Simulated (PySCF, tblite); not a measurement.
# C4H5NSi: diradical character, part 3 of 4

tblite 0.8.0 and PySCF 2.14.0. Atoms count from 0.

### Step 12. Diradical character: CASSCF and SC-NEVPT2/def2-SVP (8,8), geometry of multiplicity 3

The job: settings as JSON, then the geometry in Å.

```
{"job": {"kind": "cas", "basis": "def2-SVP", "active": "natural", "max": 8, "fc": false}, "charge": 0, "high_spin_multiplicity": 3}
C      1.204413     0.072750     0.801214
C      0.033644    -0.214756     0.113172
Si    -0.994055    -1.695565     0.586370
C     -0.377106     0.547142    -1.008710
C      0.349336     1.649473    -1.499209
N      0.956071     2.561696    -1.897080
H      1.517099    -0.518909     1.664950
H      1.849718     0.904560     0.500128
H     -2.429690    -1.524399     0.214259
H     -0.798419    -2.078195     2.015032
H     -1.300263     0.301443    -1.542051
```

Method: CASSCF and SC-NEVPT2/def2-SVP spin states, gas phase.

What it wrote:

```text
start orbitals: natural orbitals of the high-spin HF determinant (converged)
active space: 8 electrons in 8 orbitals, 21 closed; orbitals optimised for multiplicities 3 1
macro   0  E = -497.5142478394  dE =  0.000e+00  |g| = 1.177e-01
macro   1  E = -497.5198914276  dE = -5.644e-03  |g| = 3.901e-02
macro   2  E = -497.5204319059  dE = -5.405e-04  |g| = 9.783e-03
macro   3  E = -497.5204527179  dE = -2.081e-05  |g| = 3.329e-03
macro   4  E = -497.5204573922  dE = -4.674e-06  |g| = 1.307e-03
macro   5  E = -497.5204582232  dE = -8.310e-07  |g| = 9.148e-04
macro   6  E = -497.5204585446  dE = -3.213e-07  |g| = 3.273e-04
macro   7  E = -497.5204585860  dE = -4.142e-08  |g| = 1.314e-04
CASSCF converged, mean energy = -497.5204585860
2S+1 = 3  root 0  E(CAS) = -497.52474988  E(NEVPT2) = -498.17311426  occupations 1.940 1.935 1.900 1.002 1.000 0.102 0.065 0.056
2S+1 = 3  root 1  E(CAS) = -497.39548845  occupations 1.935 1.928 1.330 1.199 0.999 0.478 0.067 0.065
2S+1 = 1  root 0  E(CAS) = -497.51616729  E(NEVPT2) = -498.16438238  occupations 1.940 1.936 1.899 1.036 0.966 0.103 0.065 0.056
2S+1 = 1  root 1  E(CAS) = -497.43880483  occupations 1.935 1.935 1.804 1.172 0.852 0.177 0.065 0.061
2S+1 = 1  root 2  E(CAS) = -497.30850931  occupations 1.947 1.935 1.897 1.063 0.962 0.083 0.064 0.049
D(spin-spin) = -0.0251 cm-1, E/D = 0.261
D(spin-orbit) = 0.0001 cm-1, D(total) = -0.0250 cm-1, E/D = 0.262
```

Wall time 20 s (1 thread of Intel Xeon at 2.50GHz, shared host); peak memory 0.42 GiB.

From this job:

```tsv
quantity	value
J (CASSCF)	942 cm⁻¹
J (NEVPT2)	958 cm⁻¹
low less high spin (NEVPT2)	5.5 kcal/mol
diradical index y0	0.97
zero-field D	-0.025 cm⁻¹
```

### Step 13. Diradical character: CASSCF and SC-NEVPT2/def2-SVP (2,2), geometry of multiplicity 1

The job: settings as JSON, then the geometry in Å.

```
{"job": {"kind": "cas", "basis": "def2-SVP", "active": "magnetic"}, "charge": 0, "high_spin_multiplicity": 3}
C      1.189079     0.062943     0.791010
C      0.043177    -0.224387     0.080936
Si    -0.984645    -1.730830     0.586569
C     -0.373441     0.549131    -1.026149
C      0.356855     1.656040    -1.501550
N      0.969024     2.570503    -1.885180
H      1.502016    -0.551075     1.639277
H      1.819501     0.920763     0.532136
H     -2.428753    -1.529251     0.254317
H     -0.783441    -2.031114     2.036642
H     -1.298626     0.312517    -1.559932
```

Method: CASSCF and SC-NEVPT2/def2-SVP spin states, gas phase.

What it wrote:

```text
start orbitals: natural orbitals of the high-spin HF determinant (converged)
active space: 2 electrons in 2 orbitals, 24 closed; orbitals optimised for multiplicities 3 1
macro   0  E = -497.3867621493  dE =  0.000e+00  |g| = 1.624e-01
macro   1  E = -497.3991893892  dE = -1.243e-02  |g| = 5.964e-02
macro   2  E = -497.4010525843  dE = -1.863e-03  |g| = 3.091e-02
macro   3  E = -497.4014045874  dE = -3.520e-04  |g| = 2.321e-02
macro   4  E = -497.4018394883  dE = -4.349e-04  |g| = 2.386e-02
macro   5  E = -497.4021305716  dE = -2.911e-04  |g| = 2.239e-02
macro   6  E = -497.4024041831  dE = -2.736e-04  |g| = 1.609e-02
macro   7  E = -497.4024979459  dE = -9.376e-05  |g| = 8.426e-03
macro   8  E = -497.4025218400  dE = -2.389e-05  |g| = 3.913e-03
macro   9  E = -497.4025257151  dE = -3.875e-06  |g| = 2.214e-03
macro  10  E = -497.4025270672  dE = -1.352e-06  |g| = 8.569e-04
macro  11  E = -497.4025273476  dE = -2.804e-07  |g| = 3.888e-04
macro  12  E = -497.4025273875  dE = -3.995e-08  |g| = 1.443e-04
CASSCF converged, mean energy = -497.4025273875
2S+1 = 3  root 0  E(CAS) = -497.40474636  E(NEVPT2) = -498.15163015  occupations 1.000 1.000
2S+1 = 1  root 0  E(CAS) = -497.40030841  E(NEVPT2) = -498.14758302  occupations 1.088 0.912
2S+1 = 1  root 1  E(CAS) = -497.18111456  E(NEVPT2) = -498.08314284  occupations 1.987 0.013
2S+1 = 1  root 2  E(CAS) = -497.14731801  E(NEVPT2) = -498.03538429  occupations 1.988 0.012
D(spin-spin) = -0.0457 cm-1, E/D = 0.098
D(spin-orbit) = 0.0004 cm-1, D(total) = -0.0454 cm-1, E/D = 0.098
```

It took 14 s on 1 thread of Intel Xeon at 2.50GHz, shared host; peak memory 0.42 GiB.

In short:

```tsv
quantity	value
J (CASSCF)	487 cm⁻¹
J (NEVPT2)	444 cm⁻¹
low less high spin (NEVPT2)	2.5 kcal/mol
diradical index y0	0.91
zero-field D	-0.045 cm⁻¹
```

### Step 14. Diradical character: CASSCF and SC-NEVPT2/def2-SVP (8,8), geometry of multiplicity 1

The job, as its differences from that of step 13:

```diff
@@ -1,2 +1,2 @@
-{"job": {"kind": "cas", "basis": "def2-SVP", "active": "magnetic"}, "charge": 0, "high_spin_multiplicity": 3}
+{"job": {"kind": "cas", "basis": "def2-SVP", "active": "natural", "max": 8}, "charge": 0, "high_spin_multiplicity": 3}
 C      1.189079     0.062943     0.791010
```

Level: CASSCF and SC-NEVPT2/def2-SVP spin states, gas phase.

What it wrote:

```text
start orbitals: natural orbitals of the high-spin HF determinant (converged)
active space: 8 electrons in 8 orbitals, 21 closed; orbitals optimised for multiplicities 3 1
macro   0  E = -497.5150422393  dE =  0.000e+00  |g| = 1.172e-01
macro   1  E = -497.5206527871  dE = -5.611e-03  |g| = 3.880e-02
macro   2  E = -497.5211862796  dE = -5.335e-04  |g| = 9.692e-03
macro   3  E = -497.5212062422  dE = -1.996e-05  |g| = 3.264e-03
macro   4  E = -497.5212105568  dE = -4.315e-06  |g| = 1.251e-03
macro   5  E = -497.5212113283  dE = -7.715e-07  |g| = 8.831e-04
macro   6  E = -497.5212116354  dE = -3.071e-07  |g| = 3.264e-04
macro   7  E = -497.5212116756  dE = -4.019e-08  |g| = 1.320e-04
CASSCF converged, mean energy = -497.5212116756
2S+1 = 3  root 0  E(CAS) = -497.52476364  E(NEVPT2) = -498.14935155  occupations 1.940 1.936 1.902 1.003 0.999 0.100 0.064 0.056
2S+1 = 3  root 1  E(CAS) = -497.39484805  occupations 1.935 1.928 1.334 1.205 0.999 0.468 0.067 0.065
2S+1 = 1  root 0  E(CAS) = -497.51765971  E(NEVPT2) = -498.14212099  occupations 1.940 1.936 1.901 1.055 0.947 0.101 0.064 0.056
2S+1 = 1  root 1  E(CAS) = -497.43300352  occupations 1.935 1.934 1.783 1.170 0.863 0.188 0.065 0.061
2S+1 = 1  root 2  E(CAS) = -497.30588388  occupations 1.928 1.921 1.815 1.128 0.970 0.108 0.073 0.058
D(spin-spin) = -0.0249 cm-1, E/D = 0.276
D(spin-orbit) = 0.0001 cm-1, D(total) = -0.0249 cm-1, E/D = 0.277
```

Wall time 15 s (1 thread of Intel Xeon at 2.50GHz, shared host); peak memory 0.42 GiB.

Key values:

```tsv
quantity	value
J (CASSCF)	780 cm⁻¹
J (NEVPT2)	793 cm⁻¹
low less high spin (NEVPT2)	4.5 kcal/mol
diradical index y0	0.95
zero-field D	-0.025 cm⁻¹
```

### Step 15. Diradical character: CASSCF and SC-NEVPT2/def2-SVP (8,8), geometry of multiplicity 1

The job, as its differences from that of step 14:

```diff
@@ -1,2 +1,2 @@
-{"job": {"kind": "cas", "basis": "def2-SVP", "active": "natural", "max": 8}, "charge": 0, "high_spin_multiplicity": 3}
+{"job": {"kind": "cas", "basis": "def2-SVP", "active": "natural", "max": 8, "thr": 0.006, "orbitals": "high"}, "charge": 0, "high_spin_multiplicity": 3}
 C      1.189079     0.062943     0.791010
```

Level: CASSCF and SC-NEVPT2/def2-SVP spin states, gas phase.

What it wrote:

```text
start orbitals: natural orbitals of the high-spin HF determinant (converged)
active space: 8 electrons in 8 orbitals, 21 closed; orbitals optimised for multiplicities 3
macro   0  E = -497.5192203149  dE =  0.000e+00  |g| = 1.142e-01
macro   1  E = -497.5244433739  dE = -5.223e-03  |g| = 3.758e-02
macro   2  E = -497.5249236948  dE = -4.803e-04  |g| = 9.284e-03
macro   3  E = -497.5249384653  dE = -1.477e-05  |g| = 2.907e-03
macro   4  E = -497.5249403756  dE = -1.910e-06  |g| = 7.233e-04
macro   5  E = -497.5249405822  dE = -2.066e-07  |g| = 4.118e-04
macro   6  E = -497.5249406751  dE = -9.296e-08  |g| = 2.079e-04
CASSCF converged, mean energy = -497.5249406751
2S+1 = 3  root 0  E(CAS) = -497.52494068  E(NEVPT2) = -498.14964895  occupations 1.940 1.936 1.902 1.002 0.999 0.100 0.064 0.056
2S+1 = 3  root 1  E(CAS) = -497.39419233  occupations 1.935 1.928 1.332 1.208 0.999 0.466 0.067 0.065
2S+1 = 1  root 0  E(CAS) = -497.51710981  E(NEVPT2) = -498.14221884  occupations 1.940 1.936 1.902 1.050 0.952 0.100 0.064 0.056
2S+1 = 1  root 1  E(CAS) = -497.43567819  occupations 1.935 1.935 1.794 1.164 0.867 0.179 0.065 0.061
2S+1 = 1  root 2  E(CAS) = -497.30774149  occupations 1.933 1.931 1.863 1.144 0.925 0.088 0.068 0.050
D(spin-spin) = -0.0248 cm-1, E/D = 0.265
D(spin-orbit) = 0.0002 cm-1, D(total) = -0.0247 cm-1, E/D = 0.266
```

It took 11 s on 1 thread of Intel Xeon at 2.50GHz, shared host; peak memory 0.42 GiB.

J and the spin gap of this run are not to be taken as properties: the orbitals were optimised for multiplicity 3 alone, so the other state lies too high.

### Step 16. Diradical character: HF/def2-SVP, geometry of multiplicity 1

The job, as its differences from that of step 15:

```diff
@@ -1,2 +1,2 @@
-{"job": {"kind": "cas", "basis": "def2-SVP", "active": "natural", "max": 8, "thr": 0.006, "orbitals": "high"}, "charge": 0, "high_spin_multiplicity": 3}
+{"job": {"kind": "bs", "xc": "HF", "basis": "def2-SVP", "rks": true, "grid": 1}, "charge": 0, "high_spin_multiplicity": 3}
 C      1.189079     0.062943     0.791010
```

Method: HF/def2-SVP high-spin, broken-symmetry and restricted single points, gas phase.

What it wrote:

```text
high-spin state, multiplicity 3
final grid: 94616 points
cycle   1  E = -497.2713311198  dE =  8.870e-01  |g| = 4.290e-01  |ddm| = 2.528e+00
cycle   2  E = -497.3618619859  dE = -9.053e-02  |g| = 3.467e-01  |ddm| = 7.007e-01
cycle   3  E = -497.4191408809  dE = -5.728e-02  |g| = 8.401e-02  |ddm| = 3.224e-01
cycle   4  E = -497.4290944339  dE = -9.954e-03  |g| = 3.773e-02  |ddm| = 1.716e-01
cycle   5  E = -497.4322809718  dE = -3.187e-03  |g| = 2.548e-02  |ddm| = 8.301e-02
cycle   6  E = -497.4345565784  dE = -2.276e-03  |g| = 1.496e-02  |ddm| = 8.779e-02
cycle   7  E = -497.4354135914  dE = -8.570e-04  |g| = 1.016e-02  |ddm| = 5.314e-02
cycle   8  E = -497.4358550794  dE = -4.415e-04  |g| = 8.153e-03  |ddm| = 3.314e-02
cycle   9  E = -497.4362341439  dE = -3.791e-04  |g| = 6.472e-03  |ddm| = 3.409e-02
cycle  10  E = -497.4365598670  dE = -3.257e-04  |g| = 4.473e-03  |ddm| = 3.951e-02
cycle  11  E = -497.4367348083  dE = -1.749e-04  |g| = 2.671e-03  |ddm| = 3.577e-02
cycle  12  E = -497.4367793992  dE = -4.459e-05  |g| = 1.680e-03  |ddm| = 1.543e-02
cycle  13  E = -497.4367977232  dE = -1.832e-05  |g| = 1.020e-03  |ddm| = 1.103e-02
cycle  14  E = -497.4368039119  dE = -6.189e-06  |g| = 5.462e-04  |ddm| = 6.510e-03
cycle  15  E = -497.4368052536  dE = -1.342e-06  |g| = 2.940e-04  |ddm| = 2.698e-03
cycle  16  E = -497.4368055115  dE = -2.579e-07  |g| = 1.654e-04  |ddm| = 1.163e-03
cycle  17  E = -497.4368055862  dE = -7.467e-08  |g| = 8.702e-05  |ddm| = 5.541e-04
cycle  18  E = -497.4368056064  dE = -2.015e-08  |g| = 4.443e-05  |ddm| = 3.262e-04
cycle  19  E = -497.4368056127  dE = -6.319e-09  |g| = 1.558e-05  |ddm| = 1.852e-04
converged SCF energy = -497.4368056127

broken-symmetry state, M_S = 0, start: spins of the second site flipped
final grid: 44616 points
cycle   1  E = -497.4082091830  dE = -2.226e-02  |g| = 5.891e-02  |ddm| = 2.401e-01
cycle   2  E = -497.4157218985  dE = -7.513e-03  |g| = 4.110e-02  |ddm| = 1.249e-01
cycle   3  E = -497.4212751245  dE = -5.553e-03  |g| = 2.810e-02  |ddm| = 1.279e-01
cycle   4  E = -497.4241710213  dE = -2.896e-03  |g| = 1.953e-02  |ddm| = 9.499e-02
cycle   5  E = -497.4259924890  dE = -1.821e-03  |g| = 1.182e-02  |ddm| = 8.897e-02
cycle   6  E = -497.4265190813  dE = -5.266e-04  |g| = 9.166e-03  |ddm| = 3.933e-02
cycle   7  E = -497.4268837916  dE = -3.647e-04  |g| = 6.670e-03  |ddm| = 3.368e-02
cycle   8  E = -497.4271229194  dE = -2.391e-04  |g| = 5.329e-03  |ddm| = 2.709e-02
cycle   9  E = -497.4273338626  dE = -2.109e-04  |g| = 3.784e-03  |ddm| = 3.182e-02
cycle  10  E = -497.4274543963  dE = -1.205e-04  |g| = 2.373e-03  |ddm| = 2.705e-02
cycle  11  E = -497.4275027113  dE = -4.831e-05  |g| = 1.191e-03  |ddm| = 2.036e-02
cycle  12  E = -497.4275110245  dE = -8.313e-06  |g| = 6.288e-04  |ddm| = 8.619e-03
cycle  13  E = -497.4275126287  dE = -1.604e-06  |g| = 3.684e-04  |ddm| = 2.903e-03
cycle  14  E = -497.4275131910  dE = -5.623e-07  |g| = 2.287e-04  |ddm| = 1.739e-03
cycle  15  E = -497.4275133746  dE = -1.837e-07  |g| = 1.394e-04  |ddm| = 7.376e-04
cycle  16  E = -497.4275134490  dE = -7.438e-08  |g| = 9.010e-05  |ddm| = 5.404e-04
cycle  17  E = -497.4275134749  dE = -2.590e-08  |g| = 3.878e-05  |ddm| = 3.651e-04
cycle  18  E = -497.4275134790  dE = -4.035e-09  |g| = 1.832e-05  |ddm| = 1.424e-04
converged SCF energy = -497.4275134790

<S^2> high spin = 2.3738, broken symmetry = 1.3578
E(HS) - E(BS) = -2039.39 cm-1
J_noodleman = 2039.39 cm-1
J_unprojected = 1019.69 cm-1
J_yamaguchi = 2007.18 cm-1

restricted closed-shell singlet
final grid: 44616 points
cycle   1  E = -497.2062591122  dE =  1.777e-02  |g| = 5.732e-01  |ddm| = 1.762e+00
cycle   2  E = -497.2204208355  dE = -1.416e-02  |g| = 5.295e-01  |ddm| = 1.512e+00
cycle   3  E = -497.3138656995  dE = -9.344e-02  |g| = 5.216e-02  |ddm| = 7.103e-01
cycle   4  E = -497.3150255900  dE = -1.160e-03  |g| = 2.935e-02  |ddm| = 9.153e-02
cycle   5  E = -497.3155526204  dE = -5.270e-04  |g| = 1.866e-02  |ddm| = 6.499e-02
cycle   6  E = -497.3158184483  dE = -2.658e-04  |g| = 1.114e-02  |ddm| = 5.108e-02
cycle   7  E = -497.3159538272  dE = -1.354e-04  |g| = 5.161e-03  |ddm| = 4.762e-02
cycle   8  E = -497.3159908372  dE = -3.701e-05  |g| = 2.833e-03  |ddm| = 2.661e-02
cycle   9  E = -497.3160019740  dE = -1.114e-05  |g| = 1.471e-03  |ddm| = 1.510e-02
cycle  10  E = -497.3160053012  dE = -3.327e-06  |g| = 4.830e-04  |ddm| = 9.395e-03
cycle  11  E = -497.3160057554  dE = -4.542e-07  |g| = 1.694e-04  |ddm| = 3.455e-03
cycle  12  E = -497.3160058025  dE = -4.712e-08  |g| = 7.438e-05  |ddm| = 9.907e-04
cycle  13  E = -497.3160058097  dE = -7.142e-09  |g| = 3.669e-05  |ddm| = 3.717e-04
converged SCF energy = -497.3160058097
```

Run time: 9.2 s. Hardware: 1 thread of Intel Xeon at 2.50GHz, shared host; peak memory 0.42 GiB.

The high-spin determinant is itself spin-contaminated (⟨S²⟩ 2.37 against 2.00), which the projection doesn't allow for.

In short:

```tsv
quantity	value
J (Yamaguchi)	2007 cm⁻¹
low less high spin, projected	13.6 kcal/mol
closed shell less high spin (no spin gap: the broken-symmetry state lies far lower)	75.8 kcal/mol
```

### Step 17. Diradical character: M06-2X/def2-SVP, geometry of multiplicity 1

The job, as its differences from that of step 16:

```diff
@@ -1,2 +1,2 @@
-{"job": {"kind": "bs", "xc": "HF", "basis": "def2-SVP", "rks": true, "grid": 1}, "charge": 0, "high_spin_multiplicity": 3}
+{"job": {"kind": "bs", "xc": "M06-2X", "basis": "def2-SVP", "rks": true, "grid": 2}, "charge": 0, "high_spin_multiplicity": 3}
 C      1.189079     0.062943     0.791010
```

Level: M06-2X/def2-SVP high-spin, broken-symmetry and restricted single points, gas phase.

What it wrote:

```text
high-spin state, multiplicity 3
final grid: 94616 points
cycle   1  E = -499.1800678325  dE = -2.884e-02  |g| = 5.852e-02  |ddm| = 4.805e-01
cycle   2  E = -499.1850771020  dE = -5.009e-03  |g| = 4.184e-02  |ddm| = 1.381e-01
cycle   3  E = -499.1865936899  dE = -1.517e-03  |g| = 3.103e-02  |ddm| = 5.949e-02
cycle   4  E = -499.1877787315  dE = -1.185e-03  |g| = 1.786e-02  |ddm| = 5.173e-02
cycle   5  E = -499.1883119278  dE = -5.332e-04  |g| = 6.093e-03  |ddm| = 4.374e-02
cycle   6  E = -499.1883846373  dE = -7.271e-05  |g| = 3.455e-03  |ddm| = 1.547e-02
cycle   7  E = -499.1884075380  dE = -2.290e-05  |g| = 1.190e-03  |ddm| = 9.412e-03
cycle   8  E = -499.1884111879  dE = -3.650e-06  |g| = 6.277e-04  |ddm| = 3.505e-03
cycle   9  E = -499.1884123276  dE = -1.140e-06  |g| = 2.349e-04  |ddm| = 2.303e-03
cycle  10  E = -499.1884124359  dE = -1.083e-07  |g| = 1.463e-04  |ddm| = 6.576e-04
cycle  11  E = -499.1884124641  dE = -2.825e-08  |g| = 4.883e-05  |ddm| = 3.290e-04
cycle  12  E = -499.1884124713  dE = -7.142e-09  |g| = 3.325e-05  |ddm| = 1.764e-04
converged SCF energy = -499.1884124713

broken-symmetry state, M_S = 0, start: spins of the second site flipped
final grid: 94616 points
cycle   1  E = -499.1817276600  dE = -5.626e-03  |g| = 2.067e-02  |ddm| = 1.444e-01
cycle   2  E = -499.1828788971  dE = -1.151e-03  |g| = 1.218e-02  |ddm| = 5.835e-02
cycle   3  E = -499.1832014449  dE = -3.225e-04  |g| = 1.064e-02  |ddm| = 3.626e-02
cycle   4  E = -499.1833796374  dE = -1.782e-04  |g| = 2.781e-03  |ddm| = 2.815e-02
cycle   5  E = -499.1834002648  dE = -2.063e-05  |g| = 2.307e-03  |ddm| = 8.551e-03
cycle   6  E = -499.1834101147  dE = -9.850e-06  |g| = 1.378e-03  |ddm| = 5.661e-03
cycle   7  E = -499.1834143472  dE = -4.232e-06  |g| = 7.949e-04  |ddm| = 3.525e-03
cycle   8  E = -499.1834172309  dE = -2.884e-06  |g| = 5.077e-04  |ddm| = 3.645e-03
cycle   9  E = -499.1834187540  dE = -1.523e-06  |g| = 3.020e-04  |ddm| = 3.103e-03
cycle  10  E = -499.1834193863  dE = -6.324e-07  |g| = 1.826e-04  |ddm| = 2.175e-03
cycle  11  E = -499.1834196360  dE = -2.497e-07  |g| = 1.091e-04  |ddm| = 1.466e-03
cycle  12  E = -499.1834197428  dE = -1.067e-07  |g| = 4.410e-05  |ddm| = 1.428e-03
cycle  13  E = -499.1834197459  dE = -3.139e-09  |g| = 3.667e-05  |ddm| = 1.516e-04
converged SCF energy = -499.1834197459

<S^2> high spin = 2.0435, broken symmetry = 1.0235
E(HS) - E(BS) = -1095.78 cm-1
J_noodleman = 1095.78 cm-1
J_unprojected = 547.89 cm-1
J_yamaguchi = 1074.36 cm-1

restricted closed-shell singlet
final grid: 94616 points
cycle   1  E = -498.6305784846  dE =  4.172e-01  |g| = 1.074e+00  |ddm| = 2.402e+00
cycle   2  E = -498.2027567312  dE =  4.278e-01  |g| = 1.648e+00  |ddm| = 3.588e+00
cycle   3  E = -498.9796655101  dE = -7.769e-01  |g| = 5.232e-01  |ddm| = 1.816e+00
cycle   4  E = -499.0842452962  dE = -1.046e-01  |g| = 3.829e-01  |ddm| = 1.674e+00
cycle   5  E = -499.1303778050  dE = -4.613e-02  |g| = 1.278e-01  |ddm| = 4.038e-01
cycle   6  E = -499.1372231973  dE = -6.845e-03  |g| = 3.772e-02  |ddm| = 1.909e-01
cycle   7  E = -499.1376696264  dE = -4.464e-04  |g| = 1.367e-02  |ddm| = 4.850e-02
cycle   8  E = -499.1377361590  dE = -6.653e-05  |g| = 3.263e-03  |ddm| = 1.884e-02
cycle   9  E = -499.1377424513  dE = -6.292e-06  |g| = 1.264e-03  |ddm| = 7.551e-03
cycle  10  E = -499.1377428713  dE = -4.200e-07  |g| = 1.494e-03  |ddm| = 4.433e-03
cycle  11  E = -499.1377435490  dE = -6.777e-07  |g| = 9.550e-04  |ddm| = 1.500e-03
cycle  12  E = -499.1377439707  dE = -4.217e-07  |g| = 1.679e-04  |ddm| = 1.682e-03
cycle  13  E = -499.1377440006  dE = -2.987e-08  |g| = 5.940e-05  |ddm| = 7.855e-04
cycle  14  E = -499.1377440016  dE = -1.020e-09  |g| = 3.814e-05  |ddm| = 1.293e-04
converged SCF energy = -499.1377440016
```

It took 2.1 min on 1 thread of Intel Xeon at 2.50GHz, shared host; peak memory 0.55 GiB.

In short:

```tsv
quantity	value
J (Yamaguchi)	1074 cm⁻¹
low less high spin, projected	6.3 kcal/mol
closed shell less high spin (no spin gap: the broken-symmetry state lies far lower)	31.8 kcal/mol
```

[end of part 3 of 4]
